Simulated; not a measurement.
**Hafnium, bcc: r²SCAN0 after r²SCAN**

How do the levels change when part of the exchange is made exact, and what does it cost? Spin polarisation is left out. The geometry was relaxed under r²SCAN beforehand and is kept. Exact exchange is dear, so the k-mesh is coarse, and r²SCAN is run on the same mesh for comparison.

Program: an electronic-structure code. Level of theory: DFT, plane waves (500 eV) with PBE-made PAW files, scalar-relativistic; functionals as named at each step. These are calculated values, not measurements.

### 1 The starting structure

It takes space group Im-3m (No. 229, cubic). The conventional cell has a = 3.542 Å, b = 3.542 Å, c = 3.542 Å, α = 90.00°, β = 90.00°, γ = 90.00°. Around Hf (site symmetry m-3m) lie 8 Hf at 3.07 Å.

Structure file:

```cif
data_structure
_symmetry_space_group_name_H-M 'Im-3m'
_symmetry_Int_Tables_number 229
_cell_length_a 3.5420
_cell_length_b 3.5420
_cell_length_c 3.5420
_cell_angle_alpha 90.000
_cell_angle_beta 90.000
_cell_angle_gamma 90.000
_cell_volume 44.44
loop_
_atom_site_label
_atom_site_type_symbol
_atom_site_symmetry_multiplicity
_atom_site_Wyckoff_symbol
_atom_site_fract_x
_atom_site_fract_y
_atom_site_fract_z
_atom_site_occupancy
Hf1 Hf 2 a 0.00000 0.00000 0.00000 1
```

### 2 r²SCAN on the coarse mesh

The run with r²SCAN.

File input.yaml:

```yaml
crystal:
  lattice:
    - [-1.7710034341, 1.7710034341, 1.7710034341]
    - [1.7710034341, -1.7710034341, 1.7710034341]
    - [1.7710034341, 1.7710034341, -1.7710034341]
  atoms:
    - { symbol: Hf, position: [0.0, 0.0, 0.0] }
hamiltonian:
  xc: r2scan
  pseudopotentials:
    kind: paw
    paw:
      Hf: "pseudopotentials/Hf.paw"
basis:
  ecutwfc: 500
  fft_grid_basis: typed
kpoints:
  mp_grid: { grid: [6, 6, 6], shift: [0, 0, 0] }
magnetization:
  spin_polarized: false
scf:
  occupations: { method: fermi_dirac, width: 0.1 }
```

On the command line:

```bash
dft run input.yaml --threads 4 --pin off --max-ram 8192MiB --backend cpu --events-out ev --progress --plain --runs-dir out
```

What it wrote (excerpt; [...] marks lines left out):

```text
Warning: RAYON_NUM_THREADS=4 ignored (pool sized by the plan → 4); use --threads N
[...]
Pseudopotentials: kind: paw
Pseudopotential: Hf, paw, valence charge 26, recommended cutoff 500 eV (meta_gga), <dir>
Functional definition: r2SCAN
[...]
Crystal: 1 atoms, lattice volume = 22.219 Å³
Basis set: ecut = 500 eV, 555 PW (Γ), exchange–correlation on 96×96×96 points (64 copies of the dense FFT grid, shifted against one another)
Bands: 17, of which v1, the nominal top of the filled ones, is band 13 counted from 1 (12 counted from 0)
Symmetry: 48 space group operations
Space group: Im-3m (ITA 229), of the structure as read, at distance tolerance 2.8e-5 Å
k-points: 16 of 216
[...]
SCF iter   1: F=—  HF=-15732.862292 eV  |F-HF|=—  |Δ(HF+E_count)|=         —  Δρ=7.29e-3  dr2=6.16e-3  dr2_τ=1.63e-2  ethr=1.77e-3  ⟨swp⟩=4.4  Hψ=1140  notcnv=0
[...]
SCF iter   7: F=-15732.869738 eV  HF=-15732.869738 eV  |F-HF|=2.35e-9  |Δ(HF+E_count)|=   3.24e-8  Δρ=5.25e-6  dr2=4.25e-9  dr2_τ=3.25e-10  ethr=3.85e-10  ⟨swp⟩=3.1  Hψ=694  notcnv=0
[...]
SCF converged after 7 iterations
Free energy (F): -15732.869738 eV
[...]
E sigma→0 (E₀):  -15732.836366 eV
Entropy (-TS):   -0.066744 eV (-66.744 meV/atom)
Fermi energy:    19.632244 eV
[...]
```

Wall time 0.9 s (4 threads of Arm Neoverse V1, shared host); peak memory 0.3 GiB.

### 3 r²SCAN0 on the coarse mesh

The run with r²SCAN0.

input.yaml, as its differences from that of step 2:

```diff
@@ -8,3 +8,3 @@
 hamiltonian:
-  xc: r2scan
+  xc: r2scan0
   pseudopotentials:
```

On the command line:

```bash
dft run input.yaml --threads 4 --pin off --max-ram 8192MiB --backend cpu --events-out ev --progress --plain --runs-dir out
```

What it wrote (excerpt; [...] marks lines left out):

```text
Warning: RAYON_NUM_THREADS=4 ignored (pool sized by the plan → 4); use --threads N
[...]
[... 2 set-up lines as earlier in the session ...]
Functional definition: r2SCAN0
[...]
Crystal: 1 atoms, lattice volume = 22.219 Å³
Basis set: ecut = 500 eV, 555 PW (Γ), exchange–correlation on 96×96×96 points (64 copies of the dense FFT grid, shifted against one another)
Bands: 17, of which v1, the nominal top of the filled ones, is band 13 counted from 1 (12 counted from 0)
[... 2 set-up lines as earlier in the session ...]
k-points: 16 of 216
[...]
SCF iter   1: F=—  HF=-15732.867900 eV  |F-HF|=—  |Δ(HF+E_count)|=         —  Δρ=7.87e-3  dr2=7.36e-3  dr2_τ=1.65e-2  ethr=1.77e-3  ⟨swp⟩=5.4  Hψ=982  notcnv=0
[...]
Frozen-core exchange: fock
[...]
hybrid outer 4: dexx = +4.412e-9 eV, tail = 3.20e-9 eV, Δε = 4.96e-4 eV (about 1.40e-4 eV left of the loop's levels)
hybrid SCF converged: 4 outer / 18 inner (+9 warm-up), last move |dexx| = 4.41e-9 eV, tail = 3.20e-9 eV
Stability not checked: this state was not tested for a lower state beside it, because the functional holds exact exchange (a hybrid, or Hartree-Fock), whose exchange loop this test does not read (fock_operator; see scf.lower_state_search)
Free energy (F): -15728.300973 eV
Frozen-core exchange: fock
[...]
E sigma→0 (E₀):  -15728.284683 eV
Entropy (-TS):   -0.032580 eV (-32.580 meV/atom)
Fermi energy:    19.626654 eV
[...]
--- Band table (eV; the first three rows and the last of 16) ---
  k-point 0: bands = ["-47.1973", "-13.5226", "-13.5226", "-13.5226", "3.9432", "3.9432", "3.9432", "4.0211", "4.0211", "4.0211", "4.0446", "10.8102", "22.3426", "22.3426", "22.3426"]
[...]
  guard bands above this table: 2 of the run's 17 bands. The solve was not asked for them (output.publish_guard_bands: true or output.eigenvalues: true publishes all)
```

Wall time 7.5 s (4 threads of Arm Neoverse V1, shared host); peak memory 0.91 GiB.

### 4 The functionals compared

```tsv
functional	gap on the mesh	Fermi energy (eV)	SCF cycles	exchange loops	CPU time
r²SCAN	none (levels filled in part)	19.632	7	-	2.2 s
r²SCAN0	none (levels filled in part)	19.627	27	4	23 s
```

### 5 Results

| quantity | value |
| --- | --- |
| r²SCAN: gap | none (levels filled in part) |
| r²SCAN0: gap | none (levels filled in part) |
| r²SCAN0: SCF cycles, exchange loops | 27, 4 |
| r²SCAN0: CPU time over that of r²SCAN | 11 |
| r²SCAN0: relative to hcp | +310 meV/atom |

Both r²SCAN and r²SCAN0 leave levels filled in part. The hybrid took 11 times as much CPU time as r²SCAN on the same settings. r²SCAN0 needed 4 outer loops of the exchange operator. The dense-mesh value adds -16.8 meV/atom, the change that r²SCAN shows between the coarse mesh and its own dense run (not shown). Under r²SCAN0 it lies 310 meV/atom above hcp (computed apart in the same way); on such meshes a few tens of meV are uncertain for metals. Absolute energies differ from functional to functional, by eV per atom at times, and say nothing by themselves.
